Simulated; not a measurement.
# H3Pt54N slab: levels of theory, part 2 of 2

Aim: for H3Pt54N slab, compare levels of theory; the runs are relaxing the atoms and single point.

DFT PBE, scalar-relativistic, plane waves, PAW, and further levels as typed in the inputs.

## (3) Single point: RPBE

It takes the final geometry of step 2.

The input, input.yaml:

```yaml
crystal:
  lattice:
    - [8.3240610281, 0.0, 0.0]
    - [0.0, -13.0144356774, 0.0]
    - [0.0, 0.0, 23.1110966933]
  atoms:
    - { symbol: Pt, position: [0.0, 0.9090909091, 0.3642535842] }
    - { symbol: Pt, position: [0.3333333333, 0.9090909091, 0.3642535842] }
    - { symbol: Pt, position: [0.1666666667, 0.7272727273, 0.3823531063] }
    - { symbol: Pt, position: [0.0, 0.5454545455, 0.4004526284] }
    - { symbol: Pt, position: [2.27216e-05, 0.816492015, 0.4786109447] }
    - { symbol: Pt, position: [0.6666666667, 0.9090909091, 0.3642535842] }
    - { symbol: Pt, position: [0.5, 0.7272727273, 0.3823531063] }
    - { symbol: Pt, position: [0.3333333333, 0.5454545455, 0.4004526284] }
    - { symbol: Pt, position: [0.3333274244, 0.8165915434, 0.4785833184] }
    - { symbol: Pt, position: [0.1666666667, 0.0909090909, 0.3461540621] }
    - { symbol: Pt, position: [0.1666666667, 0.3636363636, 0.4185521505] }
    - { symbol: Pt, position: [0.1667178616, 0.6361767631, 0.4953411622] }
    - { symbol: Pt, position: [0.1677259093, 0.8958616228, 0.5732771472] }
    - { symbol: Pt, position: [0.0, 0.1818181818, 0.4366516726] }
    - { symbol: Pt, position: [1.66713e-05, 0.456388683, 0.5124670225] }
    - { symbol: Pt, position: [2.99283e-05, 0.7177451057, 0.5925998875] }
    - { symbol: Pt, position: [0.8333333333, 0.7272727273, 0.3823531063] }
    - { symbol: Pt, position: [0.6666666667, 0.5454545455, 0.4004526284] }
    - { symbol: Pt, position: [0.6667194826, 0.8165872786, 0.4785855363] }
    - { symbol: Pt, position: [0.5, 0.0909090909, 0.3461540621] }
    - { symbol: Pt, position: [0.5, 0.3636363636, 0.4185521505] }
    - { symbol: Pt, position: [0.5000304131, 0.6362145641, 0.4953314625] }
    - { symbol: Pt, position: [0.5000458931, 0.8957504813, 0.5737015807] }
    - { symbol: Pt, position: [0.3333333333, 0.1818181818, 0.4366516726] }
    - { symbol: Pt, position: [0.3333172156, 0.4567848126, 0.5123330547] }
    - { symbol: Pt, position: [0.3331406558, 0.7174391585, 0.5924904796] }
    - { symbol: Pt, position: [0.1666666667, 0.0, 0.4547511947] }
    - { symbol: Pt, position: [0.1659807198, 0.2735495556, 0.5285159108] }
    - { symbol: Pt, position: [0.1663871413, 0.5413104874, 0.6085506751] }
    - { symbol: Pt, position: [2.44255e-05, 0.0840401967, 0.5480787481] }
    - { symbol: Pt, position: [4.87604e-05, 0.3634037565, 0.6248389534] }
    - { symbol: Pt, position: [0.8333333333, 0.0909090909, 0.3461540621] }
    - { symbol: Pt, position: [0.8333333333, 0.3636363636, 0.4185521505] }
    - { symbol: Pt, position: [0.8333333491, 0.6361780643, 0.4953464755] }
    - { symbol: Pt, position: [0.8323790748, 0.8958711876, 0.5732719727] }
    - { symbol: Pt, position: [0.6666666667, 0.1818181818, 0.4366516726] }
    - { symbol: Pt, position: [0.6667241552, 0.4567802978, 0.5123351884] }
    - { symbol: Pt, position: [0.6669494293, 0.7174459577, 0.5925084852] }
    - { symbol: Pt, position: [0.5, 0.0, 0.4547511947] }
    - { symbol: Pt, position: [0.5000171188, 0.2747711051, 0.5283282224] }
    - { symbol: Pt, position: [0.5000401216, 0.5414356626, 0.6087435784] }
    - { symbol: Pt, position: [0.3334963687, 0.0868592607, 0.5446740036] }
    - { symbol: Pt, position: [0.3334016219, 0.3638041792, 0.6240928509] }
    - { symbol: Pt, position: [0.1674511549, 0.1864086179, 0.6384755842] }
    - { symbol: Pt, position: [7.60462e-05, 0.0062548827, 0.6541321099] }
    - { symbol: Pt, position: [0.8333333333, 0.0, 0.4547511947] }
    - { symbol: Pt, position: [0.8340490634, 0.2735457654, 0.5285176702] }
    - { symbol: Pt, position: [0.8336959903, 0.541309427, 0.6085590318] }
    - { symbol: Pt, position: [0.666526463, 0.0868571742, 0.5446781931] }
    - { symbol: Pt, position: [0.6666918424, 0.3638095568, 0.624094357] }
    - { symbol: Pt, position: [0.5000542476, 0.187163773, 0.6387216138] }
    - { symbol: Pt, position: [0.337000944, 0.0089939216, 0.6526228299] }
    - { symbol: Pt, position: [0.8326615957, 0.1864154893, 0.6384774322] }
    - { symbol: Pt, position: [0.6631652816, 0.009005142, 0.6526140553] }
    - { symbol: "N", position: [-2.37036e-05, -0.0896229302, 0.7285149815] }
    - { symbol: H, position: [0.1033597793, -0.081077251, 0.7519224997] }
    - { symbol: H, position: [-0.0065286232, -0.1640799722, 0.7140121287] }
    - { symbol: H, position: [-0.0968066328, -0.0753289884, 0.7545383081] }
scf:
  occupations: { method: gaussian, width: 0.1 }
output:
  forces: true
hamiltonian:
  xc: rpbe
kpoints:
  mp_grid: { grid: [4, 3, 1] }
efield:
  axis: 3
  dipole_correction: true
```

Started as:

```sh
$ dft run input.yaml --threads 8 --pin off --max-ram 24576MiB --backend cpu --events-out ev --progress --plain --runs-dir out
```

Output, shortened:

```text
Warning: RAYON_NUM_THREADS=8 ignored (pool sized by the plan → 8); use --threads N
[...]
Pseudopotentials: kind: paw
Pseudopotential: Pt, paw, valence charge 18, recommended cutoff 420 eV (normal), Pt.paw
Pseudopotential: N, paw, valence charge 5, recommended cutoff 420 eV (normal), N.paw
Pseudopotential: H, paw, valence charge 1, recommended cutoff 420 eV (normal), H.paw
Functional definition: RPBE
[...]
Crystal: 58 atoms, lattice volume = 2503.693 Å³
Basis set: ecut = 420 eV, 48933 PW (Γ), exchange–correlation on 120×180×320 points (8 copies of the dense FFT grid, shifted against one another)
Bands: 588, of which v1, the nominal top of the filled ones, is band 490 counted from 1 (489 counted from 0)
Symmetry: 1 space group operations
Space group: P1 (ITA 1), of the structure as read, at distance tolerance 1.4e-4 Å
k-points: 7 of 12 (time reversal used)
[...]
SCF converged after 12 iterations
Free energy (F): -677403.970582 eV
[...]
E sigma→0 (E₀):  -677403.733575 eV
Entropy (-TS):   -0.474014 eV (-8.173 meV/atom)
Fermi energy:    4.274817 eV
Dipole field:    D = 0.044847 V/Å  (p = 0.620515 e·Å, saw-weighted, corrected)
Work function:   Φ+ = 4.4411 eV   Φ− = 5.4776 eV
Levels:          The Fermi level and band energies are counted from a zero that moves with the ramp; work functions are not
[...]
--- Forces (eV/Å), atoms counted from 1 ---
  atom   1  Pt    -0.00011308     0.27467857    -0.31268051
  atom   2  Pt     0.03255446     0.28704596    -0.35065515
  atom   3  Pt     0.00325754    -0.16121761    -0.10473355
  atom   4  Pt     0.00000714    -0.01434025    -0.14413449
  atom   5  Pt     0.00019132    -0.00742602    -0.00439972
  atom   6  Pt    -0.03276278     0.28701714    -0.35056851
  atom   7  Pt     0.00004718    -0.17138541    -0.06463422
  atom   8  Pt     0.00458311     0.00334733    -0.16474549
[...]
```

It took 3.7 min on 8 threads of Intel Xeon Platinum 8259CL at 2.50GHz (Skylake/Cascade Lake), shared host; peak memory 14 GiB.

## (4) Single point: PBE+D3(BJ)

It takes the final geometry of step 2.

input.yaml, as its differences from that of step 3:

```diff
@@ -69,3 +69,4 @@
 hamiltonian:
-  xc: rpbe
+  xc: pbe
+  dispersion: d3bj
 kpoints:
```

Started as:

```sh
$ dft run input.yaml --threads 8 --pin off --max-ram 24576MiB --backend cpu --events-out ev --progress --plain --runs-dir out
```

Output, shortened:

```text
Warning: RAYON_NUM_THREADS=8 ignored (pool sized by the plan → 8); use --threads N
[...]
[... 5 set-up lines as earlier in the session ...]
[...]
Crystal: 58 atoms, lattice volume = 2503.693 Å³
Basis set: ecut = 420 eV, 48933 PW (Γ), exchange–correlation on 120×180×320 points (8 copies of the dense FFT grid, shifted against one another)
Bands: 588, of which v1, the nominal top of the filled ones, is band 490 counted from 1 (489 counted from 0)
[... 2 set-up lines as earlier in the session ...]
k-points: 7 of 12 (time reversal used)
[...]
SCF converged after 12 iterations
Free energy (F): -676683.876602 eV
[...]
E sigma→0 (E₀):  -676683.639080 eV
Entropy (-TS):   -0.475043 eV (-8.190 meV/atom)
Fermi energy:    4.144488 eV
Dipole field:    D = 0.045528 V/Å  (p = 0.629941 e·Å, saw-weighted, corrected)
Work function:   Φ+ = 4.5858 eV   Φ− = 5.6380 eV
Levels:          The Fermi level and band energies are counted from a zero that moves with the ramp; work functions are not
[...]
--- Forces (eV/Å), atoms counted from 1 ---
  atom   1  Pt    -0.00011236     0.23395444     0.05055746
  atom   2  Pt     0.03252942     0.24581243     0.01326134
  atom   3  Pt     0.00299854    -0.21506393     0.23860886
  atom   4  Pt     0.00000663    -0.06030229     0.19727460
  atom   5  Pt     0.00018384    -0.01863386     0.03746343
  atom   6  Pt    -0.03273004     0.24578836     0.01334357
  atom   7  Pt     0.00004628    -0.22459282     0.27815199
  atom   8  Pt     0.00496787    -0.04288648     0.17687218
[...]
```

Wall time 5 min (8 threads of Intel Xeon Platinum 8259CL at 2.50GHz (Skylake/Cascade Lake), shared host); peak memory 14 GiB.

## (5) Single point: r2SCAN

It takes the final geometry of step 2.

input.yaml, as its differences from that of step 4:

```diff
@@ -69,4 +69,3 @@
 hamiltonian:
-  xc: pbe
-  dispersion: d3bj
+  xc: r2scan
 kpoints:
```

Started as:

```sh
$ dft run input.yaml --threads 8 --pin off --max-ram 24576MiB --backend cpu --events-out ev --progress --plain --runs-dir out
```

Output, shortened:

```text
Warning: RAYON_NUM_THREADS=8 ignored (pool sized by the plan → 8); use --threads N
[...]
[... 1 set-up line as earlier in the session ...]
Pseudopotential: Pt, paw, valence charge 18, recommended cutoff 500 eV (meta_gga), Pt.paw
Pseudopotential: N, paw, valence charge 5, recommended cutoff 500 eV (meta_gga), N.paw
Pseudopotential: H, paw, valence charge 1, recommended cutoff 500 eV (meta_gga), H.paw
Functional definition: r2SCAN
[...]
Crystal: 58 atoms, lattice volume = 2503.693 Å³
Basis set: ecut = 500 eV, 63553 PW (Γ), exchange–correlation on 256×384×720 points (64 copies of the dense FFT grid, shifted against one another)
Bands: 588, of which v1, the nominal top of the filled ones, is band 490 counted from 1 (489 counted from 0)
[... 2 set-up lines as earlier in the session ...]
k-points: 7 of 12 (time reversal used)
[...]
SCF converged after 13 iterations
Free energy (F): -677396.939929 eV
[...]
E sigma→0 (E₀):  -677396.722673 eV
Entropy (-TS):   -0.434512 eV (-7.492 meV/atom)
Fermi energy:    4.002943 eV
Dipole field:    D = 0.045726 V/Å  (p = 0.632684 e·Å, saw-weighted, corrected)
Work function:   Φ+ = 4.6459 eV   Φ− = 5.7027 eV
Levels:          The Fermi level and band energies are counted from a zero that moves with the ramp; work functions are not
[...]
--- Forces (eV/Å), atoms counted from 1 ---
  atom   1  Pt    -0.00009815     0.19104153     0.06027681
  atom   2  Pt     0.03738910     0.20795175     0.01724677
  atom   3  Pt     0.00401607    -0.23577054     0.24326081
  atom   4  Pt     0.00001396    -0.07215484     0.22197153
  atom   5  Pt     0.00017234     0.02387520     0.04071774
  atom   6  Pt    -0.03762342     0.20786944     0.01730350
  atom   7  Pt     0.00001212    -0.25110843     0.28822366
  atom   8  Pt     0.00537776    -0.04770877     0.20172737
[...]
```

Wall time 8.9 min (8 threads of Intel Xeon Platinum 8259CL at 2.50GHz (Skylake/Cascade Lake), shared host); peak memory 16 GiB.

## (6) Single point: r2SCAN+rVV10

It takes the final geometry of step 2.

input.yaml, as its differences from that of step 5:

```diff
@@ -70,2 +70,3 @@
   xc: r2scan
+  dispersion: rvv10
 kpoints:
```

Started as:

```sh
$ dft run input.yaml --threads 8 --pin off --max-ram 24576MiB --backend cpu --events-out ev --progress --plain --runs-dir out
```

Output, shortened:

```text
Warning: RAYON_NUM_THREADS=8 ignored (pool sized by the plan → 8); use --threads N
[...]
[... 4 set-up lines as earlier in the session ...]
Functional definition: r2SCAN+rVV10
[...]
Crystal: 58 atoms, lattice volume = 2503.693 Å³
Basis set: ecut = 500 eV, 63553 PW (Γ), exchange–correlation on 288×432×768 points (64 copies of the dense FFT grid, shifted against one another)
Bands: 588, of which v1, the nominal top of the filled ones, is band 490 counted from 1 (489 counted from 0)
[... 2 set-up lines as earlier in the session ...]
k-points: 7 of 12 (time reversal used)
[...]
SCF converged after 13 iterations
Free energy (F): -677232.034703 eV
[...]
E sigma→0 (E₀):  -677231.817779 eV
Entropy (-TS):   -0.433848 eV (-7.480 meV/atom)
Fermi energy:    3.957050 eV
Dipole field:    D = 0.045729 V/Å  (p = 0.632717 e·Å, saw-weighted, corrected)
Work function:   Φ+ = 4.7138 eV   Φ− = 5.7706 eV
Levels:          The Fermi level and band energies are counted from a zero that moves with the ramp; work functions are not
[...]
--- Forces (eV/Å), atoms counted from 1 ---
  atom   1  Pt    -0.00010015     0.17609458     0.16371090
  atom   2  Pt     0.03744746     0.19276663     0.12106525
  atom   3  Pt     0.00380533    -0.25139878     0.34303458
  atom   4  Pt     0.00001429    -0.08549693     0.31894899
  atom   5  Pt     0.00016934     0.02176864     0.04563788
  atom   6  Pt    -0.03767819     0.19268688     0.12112176
  atom   7  Pt     0.00001289    -0.26646275     0.38787373
  atom   8  Pt     0.00566300    -0.06128641     0.29870240
[...]
```

Run time: 12 min. Hardware: 8 threads of Intel Xeon Platinum 8259CL at 2.50GHz (Skylake/Cascade Lake), shared host; peak memory 17 GiB.

## (7) The runs side by side

The summary covers parts 1 to 2.

| step | level | energy (eV) | gap on the mesh (eV) | time |
| --- | --- | --- | --- | --- |
| 2 | PBE | -676655.069 | 0.00 | 84 min |
| 3 | RPBE | -677403.734 | n/a | 3.7 min |
| 4 | PBE+D3(BJ) | -676683.639 | n/a | 5 min |
| 5 | r2SCAN | -677396.723 | n/a | 8.9 min |
| 6 | r2SCAN+rVV10 | -677231.818 | n/a | 12 min |

Totals of different systems or levels have different zeros; only balanced differences at one level mean anything.

In words: Spin-orbit coupling is left out for Pt.
